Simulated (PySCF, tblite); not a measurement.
# C3H13BGe2: geometry, infrared bands and NMR shifts

Wanted: the infrared bands and NMR shifts of C3H13BGe2 (`[BH2][GeH2][C@@H](C)[CH2][GeH3]`), by calculation.

The runs use tblite 0.8.0 and PySCF 2.14.0, with density-fitted response routines of our own; the level of theory stands in each step. All values are computed, except where a source is named. Atoms count from 0, in the outputs and in this text.

**1. The starting structure**

19 atoms, charge 0, multiplicity 1; geometry from: force field or distance geometry start.

Bonds of the start (Å): B0–Ge1 2.03, Ge1–C2 1.96, C2–C3 1.51, C2–C4 1.48, C4–Ge5 1.94, B0–H6 1.18, B0–H7 1.19, Ge1–H8 1.52, Ge1–H9 1.55, C2–H10 1.10, C3–H11 1.11, C3–H12 1.12, C3–H13 1.10, C4–H14 1.11, C4–H15 1.12, Ge5–H16 1.54, Ge5–H17 1.54, Ge5–H18 1.57.

**2. Geometry optimisation with GFN2-xTB**

Job settings and geometry (Å):

```
{"job": {"kind": "relax", "xc": "GFN2-xTB", "basis": "xTB"}, "charge": 0, "multiplicity": 1}
B     -2.749400     1.729300     0.423700
Ge    -1.743700     0.517200    -0.854200
C     -0.042400     0.117800     0.024800
C     -0.235500    -1.163000     0.800800
C      1.095800    -0.095500    -0.903200
Ge     2.662600    -0.468600     0.183900
H     -3.134400     2.752300    -0.015600
H     -2.444800     1.710300     1.576100
H     -1.519900     1.199400    -2.195600
H     -2.544300    -0.810400    -0.917000
H      0.165500     0.943300     0.721800
H      0.717900    -1.721700     0.895900
H     -0.941500    -1.790400     0.201600
H     -0.658500    -0.877200     1.777000
H      1.252300     0.696900    -1.657300
H      0.878400    -1.048200    -1.457200
H      2.717900    -1.967400     0.552200
H      2.582700     0.360800     1.483000
H      3.931400    -0.075700    -0.648100
```

Started as:

```bash
$ OMP_NUM_THREADS=1 python probes_run.py task.json out
```

The driver reads the jobs from task.json and runs them one after another.

Log:

```text
step      E/eV     max force
  0    -491.32956    1.600
  1    -491.49890    1.081
  2    -491.67032    0.845
  3    -491.73413    0.565
  4    -491.82156    0.725
  5    -491.87103    0.608
  6    -491.92388    0.597
  7    -491.95551    0.396
  8    -491.97619    0.341
  9    -491.99213    0.312
 10    -492.00809    0.339
 11    -492.02181    0.301
 12    -492.03214    0.202
 13    -492.03898    0.181
 14    -492.04441    0.152
 15    -492.04999    0.218
 16    -492.05695    0.226
 17    -492.06566    0.243
 18    -492.07496    0.275
 19    -492.08293    0.287
 20    -492.08946    0.265
 21    -492.09584    0.228
 22    -492.10247    0.199
 23    -492.10899    0.200
 24    -492.11496    0.205
 25    -492.12029    0.172
 26    -492.12507    0.188
 27    -492.12954    0.166
 28    -492.13381    0.145
 29    -492.13791    0.161
 30    -492.14235    0.178
 31    -492.14748    0.148
 32    -492.15242    0.139
 33    -492.15617    0.141
 34    -492.15896    0.092
 35    -492.16098    0.163
 36    -492.16305    0.100
 37    -492.16499    0.102
 38    -492.16669    0.075
 39    -492.16763    0.086
 40    -492.16881    0.080
 41    -492.16972    0.072
 42    -492.17038    0.059
 43    -492.17080    0.044
 44    -492.17121    0.048
 45    -492.17168    0.066
 46    -492.17215    0.055
 47    -492.17255    0.042
 48    -492.17291    0.047
 49    -492.17335    0.079
 50    -492.17395    0.107
 51    -492.17463    0.099
 52    -492.17527    0.055
 53    -492.17595    0.078
 54    -492.17685    0.099
 55    -492.17817    0.134
 56    -492.17970    0.137
 57    -492.18087    0.079
 58    -492.18165    0.077
 59    -492.18248    0.110
 60    -492.18360    0.116
 61    -492.18485    0.106
 62    -492.18587    0.085
 63    -492.18664    0.055
 64    -492.18728    0.089
 65    -492.18832    0.129
 66    -492.18994    0.143
 67    -492.19168    0.117
 68    -492.19290    0.074
 69    -492.19369    0.067
 70    -492.19435    0.087
 71    -492.19541    0.095
 72    -492.19724    0.088
 73    -492.19808    0.084
 74    -492.19862    0.060
 75    -492.19914    0.069
 76    -492.19981    0.067
 77    -492.20044    0.091
 78    -492.20109    0.083
 79    -492.20158    0.057
 80    -492.20202    0.046
 81    -492.20247    0.053
 82    -492.20286    0.046
 83    -492.20326    0.049
 84    -492.20368    0.061
 85    -492.20420    0.068
 86    -492.20477    0.067
 87    -492.20523    0.047
 88    -492.20553    0.041
 89    -492.20578    0.043
 90    -492.20602    0.045
 91    -492.20630    0.027
 92    -492.20641    0.026
 93    -492.20652    0.030
 94    -492.20664    0.025
 95    -492.20681    0.033
 96    -492.20698    0.026
 97    -492.20713    0.025
 98    -492.20729    0.029
 99    -492.20754    0.044
100    -492.20792    0.059
101    -492.20840    0.054
102    -492.20887    0.051
103    -492.20926    0.041
104    -492.20962    0.053
105    -492.21005    0.065
106    -492.21051    0.051
107    -492.21084    0.057
108    -492.21121    0.048
109    -492.21159    0.053
110    -492.21222    0.053
111    -492.21274    0.053
112    -492.21329    0.051
113    -492.21369    0.059
114    -492.21414    0.055
115    -492.21479    0.066
116    -492.21567    0.089
117    -492.21654    0.090
118    -492.21721    0.070
119    -492.21736    0.110
120    -492.21807    0.068
121    -492.21841    0.048
122    -492.21889    0.036
123    -492.21912    0.046
124    -492.21937    0.031
125    -492.21957    0.026
126    -492.21974    0.028
127    -492.21991    0.034
128    -492.22012    0.031
129    -492.22038    0.037
130    -492.22066    0.036
131    -492.22096    0.037
132    -492.22129    0.040
133    -492.22168    0.045
134    -492.22214    0.049
135    -492.22260    0.056
136    -492.22292    0.040
137    -492.22313    0.031
138    -492.22330    0.028
139    -492.22347    0.028
140    -492.22359    0.020
141    -492.22367    0.019
142    -492.22374    0.022
143    -492.22381    0.023
144    -492.22389    0.023
145    -492.22396    0.019
146    -492.22403    0.016
147    -492.22409    0.021
148    -492.22415    0.025
149    -492.22423    0.023
150    -492.22431    0.020
151    -492.22440    0.020
152    -492.22448    0.021
153    -492.22456    0.024
154    -492.22466    0.019
155    -492.22475    0.023
156    -492.22483    0.021
157    -492.22492    0.024
158    -492.22504    0.026
159    -492.22518    0.017
160    -492.22529    0.018
161    -492.22535    0.017
162    -492.22538    0.015
163    -492.22542    0.014
164    -492.22546    0.011
165    -492.22548    0.008
```

Relaxation path: (not every step is listed)

| step | energy from step 0 (eV) | largest force (eV/Å) |
| --- | --- | --- |
| 0 | 0.0000 | 1.6004 |
| 1 | -0.1693 | 1.0814 |
| 2 | -0.3408 | 0.8453 |
| 3 | -0.4046 | 0.5648 |
| 4 | -0.4920 | 0.7253 |
| 5 | -0.5415 | 0.6084 |
| 6 | -0.5943 | 0.5968 |
| 7 | -0.6259 | 0.3962 |
| 8 | -0.6466 | 0.3413 |
| 23 | -0.7794 | 0.1996 |
| 38 | -0.8371 | 0.0747 |
| 53 | -0.8464 | 0.0782 |
| 68 | -0.8633 | 0.0740 |
| 83 | -0.8737 | 0.0494 |
| 98 | -0.8777 | 0.0290 |
| 113 | -0.8841 | 0.0589 |
| 128 | -0.8906 | 0.0311 |
| 143 | -0.8942 | 0.0227 |
| 158 | -0.8955 | 0.0265 |
| 160 | -0.8957 | 0.0185 |
| 161 | -0.8958 | 0.0170 |
| 162 | -0.8958 | 0.0153 |
| 163 | -0.8959 | 0.0145 |
| 164 | -0.8959 | 0.0110 |
| 165 | -0.8959 | 0.0082 |

Distances of close pairs at the start and the end, largest changes first:

| bond | before (Å) | after (Å) | change (Å) |
| --- | --- | --- | --- |
| Ge5–H18 | 1.567 | 1.497 | -0.070 |
| Ge1–C2 | 1.956 | 2.017 | +0.061 |
| Ge5–H16 | 1.544 | 1.498 | -0.047 |
| Ge5–H17 | 1.543 | 1.498 | -0.045 |
| Ge1–H9 | 1.552 | 1.510 | -0.042 |
| C4–Ge5 | 1.943 | 1.978 | +0.035 |
| C2–C4 | 1.484 | 1.519 | +0.035 |
| C4–H15 | 1.123 | 1.092 | -0.031 |

The final coordinates are the input of the step that follows.

**3. Harmonic vibrations with GFN2-xTB**

Job settings and geometry (Å):

```
{"job": {"kind": "ir", "xc": "GFN2-xTB", "basis": "xTB"}, "charge": 0, "multiplicity": 1}
B     -3.055647     1.463548     0.413789
Ge    -1.667138     0.783019    -0.851450
C      0.025706     0.230354     0.096055
C     -0.275921    -0.839197     1.132405
C      1.069010    -0.241868    -0.901860
Ge     2.805588    -0.721032    -0.084054
H     -3.042255     2.574638     0.769846
H     -3.852263     0.750809     0.881010
H     -1.206444     1.755856    -1.910979
H     -2.044094    -0.423176    -1.677973
H      0.410497     1.117544     0.611867
H      0.632541    -1.110473     1.676716
H     -0.662690    -1.736921     0.651246
H     -1.013635    -0.488632     1.854317
H      1.252950     0.544651    -1.637878
H      0.691190    -1.106087    -1.452840
H      2.837136    -2.096528     0.507507
H      3.176551     0.232748     1.010020
H      3.909112    -0.680002    -1.095205
```

Log:

```text
mode    cm-1     km/mol
  1      41.4      0.37
  2      70.1      0.84
  3      83.5      0.25
  4     103.4      0.37
  5     123.4      0.12
  6     159.0      0.14
  7     161.5      0.63
  8     217.7      0.43
  9     270.1      1.36
 10     351.9      9.53
 11     394.4     28.08
 12     455.3     47.01
 13     471.4     55.42
 14     552.0      8.02
 15     555.4     23.67
 16     600.5     35.80
 17     627.2     77.06
 18     678.2     83.57
 19     723.7      7.33
 20     731.2     17.41
 21     774.4    340.20
 22     784.4    315.89
 23     864.8     92.23
 24     879.7     98.75
 25     894.5    282.67
 26     928.8      0.27
 27     995.0      1.53
 28    1035.6     23.79
 29    1128.2     10.50
 30    1145.8     11.75
 31    1165.1     48.58
 32    1212.6     12.38
 33    1244.3     45.61
 34    1313.4      3.26
 35    1408.5      4.25
 36    1452.0      0.66
 37    1488.9      4.46
 38    1490.0      0.57
 39    1920.7    333.59
 40    1963.0    165.08
 41    1975.3    515.70
 42    2052.5    515.81
 43    2056.5    499.85
 44    2658.8     90.90
 45    2697.6    105.60
 46    2894.0     50.71
 47    2935.8     51.36
 48    2950.1     34.79
 49    2952.6     53.23
 50    2996.4     38.51
 51    3005.1     23.91
```

The strongest bands and the atoms that carry them (share of the mass-weighted mode):

| cm⁻¹ | km/mol | atoms |
| --- | --- | --- |
| 774 | 340.2 | H16 22 %, H18 15 %, C4 14 %, H17 14 % |
| 784 | 315.9 | H17 25 %, H18 20 %, H14 14 %, C4 13 % |
| 894 | 282.7 | H8 47 %, H9 47 % |
| 1921 | 333.6 | H8 52 %, H9 46 % |
| 1963 | 165.1 | H17 35 %, H16 34 %, H18 30 % |
| 1975 | 515.7 | H9 52 %, H8 46 % |
| 2052 | 515.8 | H16 60 %, H17 34 % |
| 2056 | 499.9 | H18 65 %, H17 29 % |

**4. NMR shieldings: PBE0/pcSseg-1**

The job, as its differences from that of step 3:

```diff
@@ -1,2 +1,2 @@
-{"job": {"kind": "ir", "xc": "GFN2-xTB", "basis": "xTB"}, "charge": 0, "multiplicity": 1}
+{"job": {"kind": "nmr", "xc": "PBE0", "basis": "pcSseg-1"}, "charge": 0, "multiplicity": 1}
 B     -3.055647     1.463548     0.413789
```

Method: GIAO PBE0/pcSseg-1 NMR shielding, non-relativistic, gas phase.

Log:

```text
coarse grid: 67688 points
cycle   1  E = -4299.6635119775  dE = -1.121e+00  |g| = 1.202e+00  |ddm| = 3.902e+00
cycle   2  E = -4299.6156019881  dE =  4.791e-02  |g| = 1.208e+00  |ddm| = 1.142e+00
cycle   3  E = -4299.7573061602  dE = -1.417e-01  |g| = 1.577e-01  |ddm| = 7.958e-01
cycle   4  E = -4299.7617001147  dE = -4.394e-03  |g| = 7.450e-02  |ddm| = 2.008e-01
cycle   5  E = -4299.7631092466  dE = -1.409e-03  |g| = 5.561e-03  |ddm| = 7.223e-02
cycle   6  E = -4299.7631157616  dE = -6.515e-06  |g| = 1.408e-03  |ddm| = 8.175e-03
final grid: 140744 points
cycle   7  E = -4299.7629916521  dE = -1.315e-07  |g| = 1.587e-03  |ddm| = 4.395e-03
cycle   8  E = -4299.7629913674  dE =  2.847e-07  |g| = 2.003e-03  |ddm| = 3.420e-03
cycle   9  E = -4299.7629922906  dE = -9.232e-07  |g| = 1.468e-04  |ddm| = 1.750e-03
cycle  10  E = -4299.7629922961  dE = -5.434e-09  |g| = 3.716e-05  |ddm| = 2.081e-04
cycle  11  E = -4299.7629922964  dE = -3.502e-10  |g| = 6.287e-06  |ddm| = 3.801e-05
converged SCF energy = -4299.7629922964

GIAO shielding tensors (ppm)
atom      isotropic    diamagn.    paramagn.     s11        s22        s33       span
  0 B      -19.387     193.951    -213.337   -154.613    -55.164    151.617    306.231
  1 Ge    1530.637    2757.362   -1226.725   1459.219   1486.345   1646.347    187.129
  2 C      156.754     249.339     -92.585    141.896    158.655    169.712     27.816
  3 C      160.209     249.325     -89.116    145.642    153.569    181.417     35.775
  4 C      163.977     250.311     -86.335    142.720    158.304    190.905     48.185
  5 Ge    1572.204    2754.672   -1182.468   1470.169   1549.677   1696.765    226.596
  6 H       20.606      29.450      -8.844      6.225     26.906     28.687     22.463
  7 H       20.686      29.305      -8.620      6.226     26.874     28.957     22.731
  8 H       27.894      30.691      -2.796     21.998     23.128     38.558     16.561
  9 H       28.050      30.759      -2.709     22.626     23.706     37.817     15.191
 10 H       29.898      33.983      -4.085     25.506     30.019     34.171      8.665
 11 H       30.250      31.788      -1.538     24.236     30.779     35.736     11.500
 12 H       30.475      32.019      -1.544     26.901     28.959     35.566      8.666
 13 H       30.782      31.889      -1.107     25.298     29.369     37.680     12.382
 14 H       30.065      31.918      -1.853     22.780     31.474     35.943     13.163
 15 H       30.443      32.093      -1.650     24.866     31.442     35.021     10.155
 16 H       27.941      29.003      -1.062     20.891     23.682     39.250     18.360
 17 H       28.388      29.297      -0.909     21.699     23.940     39.525     17.826
 18 H       28.242      28.429      -0.187     21.583     22.575     40.569     18.987
```

Wall time 56 s (1 thread of Arm Neoverse V1, shared host); peak memory 0.98 GiB.

The references, computed at this level on geometries of the same kind, shield at (ppm): 1H TMS 31.72, 13C TMS 186.9, 11B BF3·OEt2 100.1, 73Ge GeMe4 1331. Their shielding less the atom's gives the shift. The references are single molecules in the gas phase. Atoms listed in one row are averaged.

```
        atoms                             environment  σ (ppm)  δ (ppm)
           C2                     sp3 CH bonded to Ge    156.8     30.2
           C3                           methyl carbon    160.2     26.7
           C4                    sp3 CH2 bonded to Ge    164.0     22.9
       H6, H7        hydrogen on a boron bonded to Ge    20.65    11.07
           H8  hydrogen on a germanium bonded to C, B    27.89     3.82
           H9  hydrogen on a germanium bonded to C, B    28.05     3.67
H16, H17, H18     hydrogen on a germanium bonded to C    28.19     3.53
          H10      hydrogen on an sp3 CH bonded to Ge    29.90     1.82
          H14     hydrogen on an sp3 CH2 bonded to Ge    30.07     1.65
          H15     hydrogen on an sp3 CH2 bonded to Ge    30.44     1.27
H11, H12, H13             hydrogen on a methyl carbon    30.50     1.21
           B0                 boron bonded to Ge, 2 H    -19.4    119.5
          Ge1           germanium bonded to C, B, 2 H     1531     -200
          Ge5              germanium bonded to C, 3 H     1572     -241
```

The run also stored atomic charges by several schemes (e):

```
atoms  Mulliken    IAO  Hirshfeld  ESP fit
   B0      0.01  -0.18       0.09     0.44
  Ge1      0.16   0.45       0.24    -0.06
   C2     -0.58  -0.28      -0.09     0.20
   C3     -0.21  -0.41      -0.12    -0.50
   C4     -0.43  -0.48      -0.14    -0.33
  Ge5      0.22   0.46       0.30     0.26
```

Mayer bond orders: B0–Ge1 1.01, Ge1–C2 0.87, C2–C3 1.00, C2–C4 0.99, C4–Ge5 0.92.

**5. What came out**

```
                                                              quantity                                                value
                             strongest single infrared mode (GFN2-xTB)                                2052 cm⁻¹, 516 km/mol
                                          zero-point energy (GFN2-xTB)                                        86.7 kcal/mol
                                13C shifts against TMS (PBE0/pcSseg-1)                                 30.2, 26.7, 22.9 ppm
1H shifts against TMS (PBE0/pcSseg-1, means over atoms taken as alike)  11.07, 3.82, 3.67, 3.53, 1.82, 1.65, 1.27, 1.21 ppm
                           11B shifts against BF3·OEt2 (PBE0/pcSseg-1)                                            119.5 ppm
                             73Ge shifts against GeMe4 (PBE0/pcSseg-1)                                       -200, -241 ppm
```

Relaxing lowered the energy by 0.896 eV in 165 steps; the close pair that moved most is Ge5–H18, from 1.567 to 1.497 Å. No mode is imaginary among the 51: a minimum at this level. The strongest single mode, at 2052 cm⁻¹, moves mainly H16 and H17. Unscaled tight-binding wavenumbers are off by several per cent, some by more. Its intensities can rank the bands wrongly. At PBE0/pcSseg-1: The widest tensor belongs to B0: span 306 ppm, with a paramagnetic part of -213 ppm. Spin-orbit coupling is left out, which matters for shieldings and couplings at and beside the heavy atoms.
